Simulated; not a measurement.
# NdC2: what a guessed cell relaxes into

Aim: relax a trial structure of NdC2 and see where it ends.

Computed with an electronic-structure code (DFT PBE, scalar-relativistic, plane waves, PAW; 4f electrons in the core of a trivalent norm-conserving potential, unless a step's input says otherwise).

1 further run of the same task is left out (it didn't finish).

## Step 1: The starting structure

The structure is cubic, space group F-43m (No. 216). Conventional cell: a = 6.096 Å, b = 6.096 Å, c = 6.096 Å, α = 90.00°, β = 90.00°, γ = 90.00°. Nd (site symmetry -43m) has 4 C at 2.64 Å in its first shell of neighbours. Around C (site symmetry -43m) lie 4 C at 2.64 Å. Around C (site symmetry -43m) lie 4 C at 2.64 Å and 4 Nd at 2.64 Å.

Structure file:

```cif
data_structure
_symmetry_space_group_name_H-M 'F-43m'
_symmetry_Int_Tables_number 216
_cell_length_a 6.0964
_cell_length_b 6.0964
_cell_length_c 6.0964
_cell_angle_alpha 90.000
_cell_angle_beta 90.000
_cell_angle_gamma 90.000
_cell_volume 226.58
loop_
_atom_site_label
_atom_site_type_symbol
_atom_site_symmetry_multiplicity
_atom_site_Wyckoff_symbol
_atom_site_fract_x
_atom_site_fract_y
_atom_site_fract_z
_atom_site_occupancy
Nd1 Nd 4 b 0.50000 0.00000 0.00000 1
C1 C 4 a 0.00000 0.00000 0.00000 1
C2 C 4 c 0.25000 0.25000 0.25000 1
```

Recipe of the guess: random cell by space group and Wyckoff sites (F-43m, No. 216). The dimensions are guesses.

## Step 2: Probe: one point on a coarse mesh

The input, input.yaml:

```yaml
crystal:
  lattice:
    - [0.0, 3.04822024, 3.04822024]
    - [3.04822024, 0.0, 3.04822024]
    - [3.04822024, 3.04822024, 0.0]
  atoms:
    - { symbol: Nd, position: [0.5, 0.5, 0.5] }
    - { symbol: C, position: [0.0, 0.0, 0.0] }
    - { symbol: C, position: [0.75, 0.75, 0.75] }
basis:
  ecutwfc: 660
kpoints:
  mp_grid: { grid: [6, 6, 6] }
hamiltonian:
  xc: pbe
  pseudopotentials:
    kind: paw
    paw: { Nd: "pseudopotentials/pbe/nc/lanthanide_3plus/Nd.nc.paw" }
scf:
  occupations: { method: gaussian, width: 0.1 }
  lower_state_search: "off"
output:
  forces: true
  stress: true
  eigenvalues: true
```

The run is started by

```console
$ dft run input.yaml --threads 1 --pin off --max-ram 2560MiB --backend cpu --events-out ev --progress --plain --runs-dir out
```

The log of the run (excerpt; [...] marks lines left out):

```text
[...]
SCF converged after 8 iterations
Free energy (F): -1536.340301 eV
[...]
E sigma→0 (E₀):  -1536.336827 eV
Entropy (-TS):   -0.006948 eV (-2.316 meV/atom)
Fermi energy:    8.046690 eV
[...]
--- Forces (eV/Å), atoms counted from 1 ---
  atom   1  Nd     0.00000000    -0.00000000     0.00000000
  atom   2  C      0.00000000     0.00000000     0.00000000
  atom   3  C     -0.00000000     0.00000000    -0.00000000
[...]
--- Stress (GPa, compression-positive) ---
      -13.440177       0.000000      -0.000000
        0.000000     -13.440177       0.000000
       -0.000000       0.000000     -13.440177
  P = ⅓ Tr σ = -13.4402 GPa (-134.402 kbar)
--- Band table (eV; the first three rows and the last of 16) ---
  k-point 0: bands = ["-29.5375", "-10.5147", "-10.5147", "-10.5147", "-2.8740", "1.7662", "5.9589", "5.9589", "5.9589", "8.1492", "8.1492", "8.1492", "10.9146", "10.9146"]
[...]
```

Run time: 2.3 s. Hardware: 1 thread of Arm Neoverse V2, shared host; peak memory 0.3 GiB.

Read-out: pressure -13.4 GPa, largest force 0.00 eV/Å, gap on this mesh none (metal). A cheap, loose relaxation comes first.

## Step 3: Coarse relaxation

input.yaml: that of step 2 with these lines changed.

```diff
@@ -25 +25,6 @@
   eigenvalues: true
+relax:
+  adjacent_minimum: "off"
+  f_tol: 0.04
+  max_steps: 70
+  cell: { stress_tol: 0.4 }
```

The run is started by

```console
$ dft run input.yaml --threads 1 --pin off --max-ram 2560MiB --backend cpu --events-out ev --progress --plain --runs-dir out
```

The log of the run:

```text
Warning: RAYON_NUM_THREADS=1 ignored (pool sized by the plan → 1); use --threads N
Nd: read from a norm-conserving record beside PAW files; such a site has no one-centre terms, and under a hybrid no exact exchange with its core (scaled_semilocal), whatever hamiltonian.pseudopotentials.frozen_core_exchange says
Engine: dft, aarch64-unknown-linux-gnu
Pseudopotentials: kind: paw
Pseudopotential: Nd, nc, valence charge 11, recommended cutoff 653.07327 eV (normal), <dir>
Pseudopotential: C, paw, valence charge 4, recommended cutoff 420 eV (normal), C.paw
Functional definition: PBE
  parameter kappa = 0.804
  parameter beta = 0.06672455060314922
  exchange = pbe_x(kappa = kappa, mu = beta*pi^2/3)
  correlation = pbe_c(beta = beta)
Crystal: 3 atoms, lattice volume = 56.646 Å³
Basis set: ecut = 660 eV, 2133 PW (Γ), exchange–correlation on 80×80×80 points (8 copies of the dense FFT grid, shifted against one another)
Bands: 14, of which v1, the nominal top of the filled ones, is band 10 counted from 1 (9 counted from 0)
Symmetry: 24 space group operations
Space group: F-43m (ITA 216), of the structure as read, at distance tolerance 3.8e-5 Å
k-points: 16 of 216 (time reversal used)
Non-local potential: Nd, projectors of the file, l = 0: 2, l = 1: 2, l = 2: 2, l = 3: 1
Non-local potential: C, projectors of the file, l = 0: 2, l = 1: 2, l = 2: 1
PAW form: soft (Blöchl's): semilocal exchange-correlation on the pseudo side does not see the compensation charge
PAW one-centre angular grid: C, 110 points (default); XC on 64 Gauss nodes
Initial density: superposition of atomic densities (chi_scale 0.1, normalization cell, long waves kept (reshape's long-wave potential 0.00 eV rms))
Initial wavefunctions: pseudopotential atomic-orbital guess
Functional: x = pbe(κ = 0.804, μ = 0.2195149727645171), c = pbe(β = 0.06672455060314922)
SCF iter   1: F=—  HF=-1536.826759 eV  |F-HF|=—  |Δ(HF+E_count)|=         —  Δρ=5.92e-2  dr2=4.09e0  ethr=3.10e-3  ⟨swp⟩=4.9  Hψ=1019  notcnv=0
preconditioner: auto → none  [insulator: Δε(μ)=0.389 eV  Ē_g=12.015 eV  σ=0.100 eV  W_gap=0.77  n_scr=14 (ndim 8)  ℏωp=20.3 eV  f_vac=0.000  D(μ)=0.56/eV (n_scr^D=0)  ε∞_Penn≈3.9]
SCF iter   2: F=—  HF=-1536.348566 eV  |F-HF|=—  |Δ(HF+E_count)|=   4.78e-1  Δρ=1.58e-2  dr2=2.36e-1  ethr=3.10e-3  ⟨swp⟩=2.5  Hψ=467  notcnv=0  defer=3
SCF iter   3: F=—  HF=-1536.337086 eV  |F-HF|=—  |Δ(HF+E_count)|=   1.15e-2  Δρ=4.22e-3  dr2=9.45e-3  ethr=1.24e-3  ⟨swp⟩=2.3  Hψ=313  notcnv=0  defer=3
SCF iter   4: F=—  HF=-1536.339639 eV  |F-HF|=—  |Δ(HF+E_count)|=   2.55e-3  Δρ=1.45e-3  dr2=1.25e-3  ethr=4.97e-5  ⟨swp⟩=2.3  Hψ=337  notcnv=0  defer=3
SCF iter   5: F=—  HF=-1536.340306 eV  |F-HF|=—  |Δ(HF+E_count)|=   6.67e-4  Δρ=3.69e-4  dr2=1.42e-4  ethr=6.55e-6  ⟨swp⟩=2.0  Hψ=334  notcnv=0  defer=3
SCF iter   6: F=—  HF=-1536.340305 eV  |F-HF|=—  |Δ(HF+E_count)|=   6.45e-7  Δρ=9.00e-5  dr2=7.70e-6  ethr=7.47e-7  ⟨swp⟩=1.2  Hψ=228  notcnv=0  defer=3
SCF iter   7: F=—  HF=-1536.340301 eV  |F-HF|=—  |Δ(HF+E_count)|=   4.69e-6  Δρ=1.78e-5  dr2=3.33e-7  ethr=4.05e-8  ⟨swp⟩=2.1  Hψ=283  notcnv=0  defer=3
SCF iter   8: F=-1536.340301 eV  HF=-1536.340301 eV  |F-HF|=1.35e-8  |Δ(HF+E_count)|=   2.19e-8  Δρ=3.88e-6  dr2=1.61e-8  ethr=5.26e-10  ⟨swp⟩=5.8  Hψ=919  notcnv=0
SCF 1 converged in 8 iterations: F = -1536.340301 eV  dr2 = 1.61e-8
relax step   1: F+E_penalty+E_count = -1536.34030066 eV  Δ(F+E_penalty+E_count) = +0.000e0 eV  max|allowed force component| = 1.116e-15 eV/Å  Δτ_max = 0.0000 Å  P = -13.440 GPa  Ω = 56.646 Å³  (8 SCF iters, dr2 threshold 1.00e-7 eV, accepted)
Crystal: 3 atoms, lattice volume = 48.759 Å³
Basis set: ecut = 660 eV, 1893 PW (Γ), exchange–correlation on 80×80×80 points (8 copies of the dense FFT grid, shifted against one another)
Initial density: handed on by an earlier stage of this run
Initial wavefunctions: those handed on with the density
iter 1 solved again at ethr=4.27e-4 eV; its pass at ethr=3.10e-3 eV (dr2=8.12e-2 eV) is discarded
SCF iter   1: F=—  HF=-1536.804680 eV  |F-HF|=—  |Δ(HF+E_count)|=         —  Δρ=9.89e-3  dr2=8.18e-2  ethr=4.27e-4  ⟨swp⟩=1.2  Hψ=1699  notcnv=0
preconditioner: auto → none  [insulator: Δε(μ)=0.140 eV  Ē_g=12.196 eV  σ=0.100 eV  W_gap=0.56  n_scr=14 (ndim 8)  ℏωp=21.9 eV  f_vac=0.000  D(μ)=1.46/eV (n_scr^D=14)  ε∞_Penn≈4.2]
SCF iter   2: F=—  HF=-1536.796309 eV  |F-HF|=—  |Δ(HF+E_count)|=   8.37e-3  Δρ=3.95e-3  dr2=1.08e-2  ethr=4.27e-4  ⟨swp⟩=1.0  Hψ=224  notcnv=0
SCF iter   3: F=—  HF=-1536.795721 eV  |F-HF|=—  |Δ(HF+E_count)|=   5.88e-4  Δρ=6.67e-4  dr2=1.70e-4  ethr=5.67e-5  ⟨swp⟩=1.3  Hψ=235  notcnv=0
SCF iter   4: F=—  HF=-1536.795830 eV  |F-HF|=—  |Δ(HF+E_count)|=   1.09e-4  Δρ=1.39e-4  dr2=5.74e-6  ethr=8.94e-7  ⟨swp⟩=2.8  Hψ=383  notcnv=0
SCF iter   5: F=—  HF=-1536.795834 eV  |F-HF|=—  |Δ(HF+E_count)|=   3.63e-6  Δρ=2.75e-5  dr2=3.81e-7  ethr=3.02e-8  ⟨swp⟩=2.0  Hψ=377  notcnv=0
SCF iter   6: F=-1536.795834 eV  HF=-1536.795834 eV  |F-HF|=1.85e-8  |Δ(HF+E_count)|=   2.51e-8  Δρ=9.91e-6  dr2=4.56e-8  ethr=1.58e-9  ⟨swp⟩=6.1  Hψ=1153  notcnv=0
SCF 2 converged in 6 iterations: F = -1536.795834 eV  dr2 = 4.56e-8
relax step   2: F+E_penalty+E_count = -1536.79583410 eV  Δ(F+E_penalty+E_count) = -4.555e-1 eV  max|allowed force component| = 1.432e-15 eV/Å  Δτ_max = 0.0000 Å  P = -3.756 GPa  Ω = 48.759 Å³  energy of the carried Pulay correction = +3.299e-4 eV  (6 SCF iters, dr2 threshold 3.00e-7 eV, accepted)
Crystal: 3 atoms, lattice volume = 46.265 Å³
Basis set: ecut = 660 eV, 1807 PW (Γ), exchange–correlation on 80×80×80 points (8 copies of the dense FFT grid, shifted against one another)
iter 1 solved again at ethr=3.29e-5 eV; its pass at ethr=3.10e-3 eV (dr2=6.25e-3 eV) is discarded
SCF iter   1: F=—  HF=-1536.818102 eV  |F-HF|=—  |Δ(HF+E_count)|=         —  Δρ=3.03e-3  dr2=6.15e-3  ethr=3.29e-5  ⟨swp⟩=2.0  Hψ=1614  notcnv=0
preconditioner: auto → Kerker (q_TF=auto, 2.352 Å⁻¹)  [metal: Δε(μ)=0.086 eV  Ē_g=12.333 eV  σ=0.100 eV  W_gap=0.45  n_scr=14 (ndim 8)  ℏωp=22.5 eV  f_vac=0.000  D(μ)=2.22/eV (n_scr^D=14)]
SCF iter   2: F=—  HF=-1536.817609 eV  |F-HF|=—  |Δ(HF+E_count)|=   4.93e-4  Δρ=1.69e-3  dr2=1.92e-3  ethr=3.24e-5  ⟨swp⟩=1.0  Hψ=224  notcnv=0
SCF iter   3: F=—  HF=-1536.817478 eV  |F-HF|=—  |Δ(HF+E_count)|=   1.31e-4  Δρ=2.90e-4  dr2=4.57e-5  ethr=1.01e-5  ⟨swp⟩=2.4  Hψ=303  notcnv=0
SCF iter   4: F=—  HF=-1536.817495 eV  |F-HF|=—  |Δ(HF+E_count)|=   1.64e-5  Δρ=2.24e-4  dr2=2.97e-5  ethr=2.41e-7  ⟨swp⟩=2.2  Hψ=347  notcnv=0
SCF iter   5: F=—  HF=-1536.817489 eV  |F-HF|=—  |Δ(HF+E_count)|=   6.08e-6  Δρ=5.19e-5  dr2=2.11e-6  ethr=1.56e-7  ⟨swp⟩=2.4  Hψ=291  notcnv=0
SCF iter   6: F=-1536.817489 eV  HF=-1536.817488 eV  |F-HF|=1.07e-8  |Δ(HF+E_count)|=   1.34e-7  Δρ=7.99e-6  dr2=3.87e-8  ethr=1.58e-9  ⟨swp⟩=6.1  Hψ=1178  notcnv=0
SCF 3 converged in 6 iterations: F = -1536.817489 eV  dr2 = 3.87e-8
relax step   3: F+E_penalty+E_count = -1536.81748850 eV  Δ(F+E_penalty+E_count) = -2.165e-2 eV  max|allowed force component| = 1.133e-15 eV/Å  Δτ_max = 0.0000 Å  P = +1.171 GPa  Ω = 46.265 Å³  energy of the carried Pulay correction = +4.448e-4 eV  (6 SCF iters, dr2 threshold 3.00e-7 eV, accepted)
Crystal: 3 atoms, lattice volume = 46.835 Å³
iter 1 solved again at ethr=3.60e-6 eV; its pass at ethr=3.10e-3 eV (dr2=6.85e-4 eV) is discarded
SCF iter   1: F=—  HF=-1536.819465 eV  |F-HF|=—  |Δ(HF+E_count)|=         —  Δρ=7.21e-4  dr2=3.54e-4  ethr=3.60e-6  ⟨swp⟩=2.4  Hψ=1510  notcnv=0
preconditioner: auto → Kerker (q_TF=auto, 2.347 Å⁻¹)  [metal: Δε(μ)=0.072 eV  Ē_g=12.296 eV  σ=0.100 eV  W_gap=0.39  n_scr=14 (ndim 8)  ℏωp=22.4 eV  f_vac=0.000  D(μ)=2.07/eV (n_scr^D=14)]
SCF iter   2: F=—  HF=-1536.819441 eV  |F-HF|=—  |Δ(HF+E_count)|=   2.32e-5  Δρ=4.03e-4  dr2=1.08e-4  ethr=1.86e-6  ⟨swp⟩=1.0  Hψ=224  notcnv=0
SCF iter   3: F=—  HF=-1536.819432 eV  |F-HF|=—  |Δ(HF+E_count)|=   9.18e-6  Δρ=6.50e-5  dr2=2.32e-6  ethr=5.69e-7  ⟨swp⟩=2.1  Hψ=286  notcnv=0
SCF iter   4: F=—  HF=-1536.819433 eV  |F-HF|=—  |Δ(HF+E_count)|=   1.11e-6  Δρ=4.97e-5  dr2=1.53e-6  ethr=1.22e-8  ⟨swp⟩=2.1  Hψ=353  notcnv=0
iter 5 did not close the SCF: its close was put off for the readings that it lacked (scf_convergence_deferred on its scf_iter line)
SCF iter   5: F=-1536.819433 eV  HF=-1536.819433 eV  |F-HF|=8.79e-8  |Δ(HF+E_count)|=   2.69e-7  Δρ=1.46e-5  dr2=1.61e-7  ethr=8.07e-9  ⟨swp⟩=2.2  Hψ=287  notcnv=0
SCF iter   6: F=-1536.819433 eV  HF=-1536.819433 eV  |F-HF|=7.87e-11  |Δ(HF+E_count)|=   1.50e-8  Δρ=2.17e-6  dr2=3.99e-9  ethr=8.49e-10  ⟨swp⟩=2.9  Hψ=796  notcnv=0
SCF 4 converged in 6 iterations: F = -1536.819433 eV  dr2 = 3.99e-9
relax step   4: F+E_penalty+E_count = -1536.81943308 eV  Δ(F+E_penalty+E_count) = -1.945e-3 eV  max|allowed force component| = 1.377e-15 eV/Å  Δτ_max = 0.0000 Å  P = -0.052 GPa  Ω = 46.835 Å³  energy of the carried Pulay correction = +4.181e-4 eV  (6 SCF iters, dr2 threshold 3.00e-7 eV, accepted)
Basis set: ecut = 660 eV, 1807 PW (Γ), exchange–correlation on 72×72×72 points (8 copies of the dense FFT grid, shifted against one another)
Initial wavefunctions: pseudopotential atomic-orbital guess (no wavefunctions were taken with the density)
iter 1 solved again at ethr=1.01e-7 eV; its pass at ethr=3.10e-3 eV (dr2=1.92e-5 eV) is discarded
SCF iter   1: F=—  HF=-1536.818978 eV  |F-HF|=—  |Δ(HF+E_count)|=         —  Δρ=9.28e-5  dr2=2.20e-7  ethr=1.01e-7  ⟨swp⟩=4.6  Hψ=1846  notcnv=0
preconditioner: auto → Kerker (q_TF=auto, 2.347 Å⁻¹)  [metal: Δε(μ)=0.079 eV  Ē_g=12.296 eV  σ=0.100 eV  W_gap=0.42  n_scr=14 (ndim 8)  ℏωp=22.4 eV  f_vac=0.000  D(μ)=2.07/eV (n_scr^D=14)]
SCF iter   2: F=—  HF=-1536.818986 eV  |F-HF|=—  |Δ(HF+E_count)|=   7.29e-6  Δρ=4.84e-5  dr2=6.29e-8  ethr=1.16e-9  ⟨swp⟩=2.8  Hψ=395  notcnv=0
iter 3 did not close the SCF: its close was put off for the readings that it lacked (scf_convergence_deferred on its scf_iter line)
SCF iter   3: F=-1536.818986 eV  HF=-1536.818986 eV  |F-HF|=1.89e-10  |Δ(HF+E_count)|=   7.59e-7  Δρ=1.02e-6  dr2=3.11e-10  ethr=3.31e-10  ⟨swp⟩=2.0  Hψ=380  notcnv=0
iter 4 did not close the SCF: its close was put off for the readings that it lacked (scf_convergence_deferred on its scf_iter line)
SCF iter   4: F=-1536.818986 eV  HF=-1536.818986 eV  |F-HF|=2.16e-11  |Δ(HF+E_count)|=  8.73e-11  Δρ=4.89e-7  dr2=1.25e-10  ethr=1.64e-12  ⟨swp⟩=2.8  Hψ=430  notcnv=0
iter 5 did not close the SCF: its close was put off for the readings that it lacked (scf_convergence_deferred on its scf_iter line)
SCF iter   5: F=-1536.818986 eV  HF=-1536.818986 eV  |F-HF|=2.05e-12  |Δ(HF+E_count)|=  3.77e-11  Δρ=2.09e-7  dr2=1.09e-11  ethr=1.00e-12  ⟨swp⟩=2.7  Hψ=392  notcnv=0
SCF iter   6: F=-1536.818986 eV  HF=-1536.818986 eV  |F-HF|=6.82e-13  |Δ(HF+E_count)|=  2.27e-13  Δρ=3.53e-8  dr2=8.62e-13  ethr=1.00e-12  ⟨swp⟩=2.0  Hψ=636  notcnv=0
SCF 5 converged in 6 iterations: F = -1536.818986 eV  dr2 = 8.62e-13
relax step   5: F+E_penalty+E_count = -1536.81898648 eV  Δ(F+E_penalty+E_count) = +4.466e-4 eV  max|allowed force component| = 1.241e-15 eV/Å  Δτ_max = 0.0000 Å  P = -0.053 GPa  Ω = 46.835 Å³  stress off target by 5.29e-2 GPa  SCF on the basis re-selected at this cell (its energy is not comparable with the rows above)  (6 SCF iters)
basis re-selected at this cell: Δ(F+E_penalty+E_count) = +4.466e-4 eV, ΔP = -0.001 GPa vs the last step (what re-selecting the basis moved, of the pressure what is left beyond the Pulay correction that the steps carried, after the strain that the cell walked since its last selection, with what the two solves' SCF thresholds leave and, on support functions, any second-order correction that the steps lacked; it is no measure of the basis error at this ecutwfc). The dense FFT grid was sized anew with the basis: this SCF ran on 36×36×36 points, the steps before it on 40×40×40, so part of this shift can come from that change (see relax.cell in the input reference). This SCF's stress stands 5.29e-2 GPa from its target on what of the cell is left free (relax.cell.stress_tol is 4.00e-1 GPa) and its largest allowed force component is 1.24e-15 eV/Å (relax.f_tol is 4.00e-2 eV/Å): within both
SCF converged after 6 iterations
Free energy (F): -1536.818986 eV
Harris-Foulkes:  -1536.818986 eV  (|F-HF|=6.82e-13)
Internal energy: -1536.808619 eV  (E = F + TS)
E sigma→0 (E₀):  -1536.813803 eV
Entropy (-TS):   -0.010367 eV (-3.456 meV/atom)
Fermi energy:    10.395813 eV
--- Per-component energies (eV) ---
  E_band       = -37.552074
  E_kinetic    = 399.844359
  E_local      = -514.997257  (includes V_loc(G=0)·N_el)
  E_nonlocal   = 109.399623
  E_hartree    = 135.910008
  E_xc         = -347.162348
  E_vxc        = -294.247024  (∫ρ·V_xc dr)
  E_paw        = -195.383186  (= ΣΔE_a)
  E_vpaw       = -9.371800  (= ΣTr[D̂ρ^β])
  E_aug_tail   = 0.000001  (compensation charges beyond the density's cutoff)
  E_ewald      = -1124.419820
  E_smearing   = -0.010367  (= −TS)
  E_closure    = 0.000000  (closes the sum)
  Σ components = -1536.818986   (vs F -1536.818986, Δ=0.00e0)
--- Forces (eV/Å), atoms counted from 1 ---
  atom   1  Nd     0.00000000    -0.00000000    -0.00000000
  atom   2  C      0.00000000    -0.00000000    -0.00000000
  atom   3  C     -0.00000000     0.00000000     0.00000000
  max |Σ_I F_I| component: 7.17e-16 eV/Å
--- Stress (GPa, compression-positive) ---
       -0.052886      -0.000000      -0.000000
       -0.000000      -0.052886      -0.000000
       -0.000000      -0.000000      -0.052886
  P = ⅓ Tr σ = -0.0529 GPa (-0.529 kbar)
--- Band table (eV; the first three rows and the last of 16) ---
  k-point 0: bands = ["-26.5922", "-7.6057", "-7.6057", "-7.6057", "-1.3906", "4.5665", "7.6229", "7.6229", "7.6229", "10.4372", "10.4372", "10.4372", "13.5152", "13.5152"]
  k-point 1: bands = ["-26.5800", "-7.8379", "-7.6254", "-7.6254", "-0.9370", "3.8360", "7.5360", "7.5360", "8.0653", "10.2930", "10.2930", "10.8248", "14.5733", "14.5733"]
  k-point 2: bands = ["-26.5555", "-8.2450", "-7.6643", "-7.6643", "0.0477", "2.7010", "7.1891", "7.1891", "8.3128", "10.7825", "10.7825", "12.2647", "14.8994", "16.2741"]
  k-point 15: bands = ["-26.5271", "-8.2621", "-7.9403", "-7.8718", "0.9452", "1.4824", "7.0639", "8.1233", "9.8071", "10.6323", "11.3993", "12.5279", "15.2464", "15.6735"]
--- Relaxed structure (4 steps of the walk, 4 accepted, 1 SCFs on fresh bases) ---
  F+E_penalty+E_count = -1536.81898648 eV   max|allowed force component| = 1.241e-15 eV/Å   (the final SCF, on the basis selected at the relaxed cell)
  cell:  # Å, volume = 46.8347 Å³
    - [3.9234364653296036e-33, 2.860965708183919, 2.860965708183919]
    - [2.860965708183919, -5.407463569910445e-33, 2.860965708183919]
    - [2.860965708183919, 2.860965708183919, -1.9935643078704005e-33]
  atoms:
    - { symbol: Nd, position: [0.5, 0.5, 0.5] }
    - { symbol: C, position: [-9.349636371051813e-33, 1.1058185999325112e-32, 1.611012241944293e-32] }
    - { symbol: C, position: [0.75, 0.75, 0.75] }
```

Run time: 13 s. Hardware: 1 thread of Arm Neoverse V2, shared host; peak memory 0.32 GiB.

Relaxation path:

| step | E - E(step 1) (eV/cell) | largest force component (eV/Å) | pressure (GPa) | volume (Å³) |
| --- | --- | --- | --- | --- |
| 1 | 0.0000 | 0.0000 | -13.44 | 56.65 |
| 2 | -0.4555 | 0.0000 | -3.76 | 48.76 |
| 3 | -0.4772 | 0.0000 | 1.17 | 46.27 |
| 4 | -0.4791 | 0.0000 | -0.05 | 46.83 |
| 5 | -0.4787 | 0.0000 | -0.05 | 46.83 |

Step 1 is the start. Step 5 repeats the geometry before it on a plane-wave basis chosen anew for that cell, so its energy need not be comparable with the rows above.

Lengths and angles in the start's conventional setting:

|  | before | after | change |
| --- | --- | --- | --- |
| a (Å) | 6.096 | 5.722 | -6.1 % |
| b (Å) | 6.096 | 5.722 | -6.1 % |
| c (Å) | 6.096 | 5.722 | -6.1 % |
| volume (Å³/atom) | 18.88 | 15.61 | -17.3 % |
| shortest distance (Å) | 2.640 | 2.478 | -6.1 % |
| space group (0.01 Å) | F-43m | F-43m | same |

Forces and stress were held to the start's 24 operations: a distortion of lower symmetry was not tested.

(Part 1 of 2 ends here.)
